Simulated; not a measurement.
**r2SCAN/def2-SVP (core potential) run of InCl2F (SMILES [F][In]([Cl])[Cl])**

What is the electronic atomisation energy of InCl2F at r2SCAN/def2-SVP (core potential)? 

The calculation is run with an electronic-structure code.

38 further runs of the same task are left out: 7 that didn't finish, 31 set aside as unsound or not needed. Runs told in other sessions of the task aren't counted.

### 1 The molecule

InCl2F has 4 atoms, charge 0, and is taken as a singlet. SMILES: `[F][In]([Cl])[Cl]`. The coordinates come from a PBE0-D4/def2-TZVP relaxation.

Bond lengths: F1–In2 1.926 Å, In2–Cl3 2.285 Å, In2–Cl4 2.285 Å. Angles: F1–In2–Cl3 117.6°, F1–In2–Cl4 117.6°, Cl3–In2–Cl4 124.8°.

### 2 A single-point energy at r2SCAN/def2-SVP (core potential)

File job.yaml:

```yaml
crystal:
  periodic: [false, false, false]
  atoms:
    - {symbol: F, position_ang: [0.230900, 0.992100, 1.678900]}
    - {symbol: In, position_ang: [0.019100, 0.009200, 0.035600]}
    - {symbol: Cl, position_ang: [1.200200, -1.933300, -0.195800]}
    - {symbol: Cl, position_ang: [-1.394700, 0.871700, -1.539000]}
basis:
  gaussian: {orbitals: def2-SVP}
hamiltonian: {xc: r2scan}
accuracy: high
output: {orbitals: {seedname: orbitals}}
```

Launch:

```console
dft run job.yaml --threads 1 --pin off --max-ram 3480MiB --events-out events.jsonl --progress --plain --runs-dir runs
```

What it wrote:

```text
Warning: RAYON_NUM_THREADS=1 ignored (pool sized by the plan → 1); use --threads N
Functional definition: r2SCAN
  name "r2SCAN"
  parameter k0 = 0.174
  parameter k1 = 0.065
  parameter a1 = 4.9479
  exchange = r2scan_x(k0 = k0, k1 = k1, a1 = a1)
  correlation = r2scan_c
1561 factors; integrals over basis functions are off by at most 3.4e-9 eV
mean field evaluation 1: about -32924.9992 eV, gradient 4.3e1 eV
mean field evaluation 2: about -32882.1679 eV, gradient 1.6e2 eV
mean field evaluation 4: about -32928.1594 eV, gradient 1.1e1 eV
mean field evaluation 8: about -32928.4545 eV, gradient 5.1e-1 eV
mean field evaluation 16: about -32928.4551 eV, gradient 7.9e-6 eV
mean field -32928.45505638 eV, -1210.0984036135 hartree, gradient 2.1e-8 eV, S^2 0.000000; 0 other end points of the search recorded, 0 dependent functions left out
reference -32928.45505749 eV, -1210.0984036544 hartree; 32, 32 occupied and 44, 44 virtual orbitals, 1561 factors
Total energy: -32928.45505749 eV, -1210.0984036544 hartree
```

Wall time 12 s (1 thread of Arm Neoverse V2, shared host); peak memory 0.24 GiB.

### 3 The Cl atom, same level

File input.yaml:

```yaml
crystal:
  periodic: [false, false, false]
  atoms:
    - {symbol: Cl, position_ang: [0.000000, 0.000000, 0.000000]}
basis:
  gaussian: {orbitals: def2-SVP}
hamiltonian: {xc: {name: r2SCAN}}
accuracy: high
magnetization: {spin_polarized: true, initial_magnetization: 1}
```

Run the same way, it converges to -459.95999 Eh (log not shown).

### 4 The F atom, same level

File molecule.yaml:

```yaml
basis:
  gaussian: {orbitals: def2-SVP}
crystal:
  periodic: [false, false, false]
  atoms:
    - symbol: F
      position_ang: [0.000000, 0.000000, 0.000000]
total_charge: 0
magnetization: {spin_polarized: true, initial_magnetization: 1}
hamiltonian: {xc: {name: r2SCAN}}
accuracy: high
```

Launch:

```console
dft run molecule.yaml --threads 1 --pin off --max-ram 3480MiB --events-out events.jsonl --progress --plain --runs-dir runs
```

What it wrote:

```text
Warning: RAYON_NUM_THREADS=1 ignored (pool sized by the plan → 1); use --threads N
Functional definition: r2SCAN
  name "r2SCAN"
  parameter k0 = 0.174
  parameter k1 = 0.065
  parameter a1 = 4.9479
  exchange = r2scan_x(k0 = k0, k1 = k1, a1 = a1)
  correlation = r2scan_c
95 factors; integrals over basis functions are off by at most 1.3e-9 eV
mean field evaluation 1: about -2710.1235 eV, gradient 5.9e0 eV
mean field evaluation 2: about -2710.1903 eV, gradient 3.1e0 eV
mean field evaluation 4: about -2710.2192 eV, gradient 9.1e-3 eV
mean field evaluation 8: about -2710.2207 eV, gradient 2.8e-4 eV
mean field evaluation 16: about -2710.2207 eV, gradient 1.7e-9 eV
mean field -2710.22069013 eV, -99.5987733089 hartree, gradient 1.7e-9 eV, S^2 0.751472; 0 other end points of the search recorded, 0 dependent functions left out
reference -2710.22069024 eV, -99.5987733128 hartree; 5, 4 occupied and 9, 10 virtual orbitals, 95 factors
Total energy: -2710.22069024 eV, -99.5987733128 hartree
```

It took 0.82 s on 1 thread of Arm Neoverse V2, shared host; peak memory 0.098 GiB.

### 5 The In atom, same level

File run.yaml:

```yaml
crystal:
  periodic: [false, false, false]
  atoms:
    - {symbol: In, position_ang: [0.000000, 0.000000, 0.000000]}
basis:
  gaussian:
    orbitals: def2-SVP
total_charge: 0
magnetization:
  spin_polarized: true
  initial_magnetization: 1
hamiltonian:
  xc: r2scan
accuracy: high
```

Run the same way, it converges to -190.17664 Eh (log not shown).

### 6 Results

At r2SCAN/def2-SVP (core potential):

| quantity | value |
| --- | --- |
| molecule: total energy | -1210.09840 Eh |
| molecule: HOMO energy | -8.43 eV |
| molecule: LUMO energy | -3.60 eV |
| molecule: HOMO–LUMO gap | 4.84 eV |
| Cl atom: total energy | -459.95999 Eh |
| Cl atom: ⟨S²⟩ | 0.753 |
| F atom: total energy | -99.59877 Eh |
| F atom: ⟨S²⟩ | 0.751 |
| In atom: total energy | -190.17664 Eh |
| In atom: ⟨S²⟩ | 0.754 |
| electronic atomisation energy | 10.967 eV |

**Reading.** Taking the molecule apart into free atoms costs 10.97 eV (1058 kJ/mol), before zero-point energy and without spin-orbit coupling.
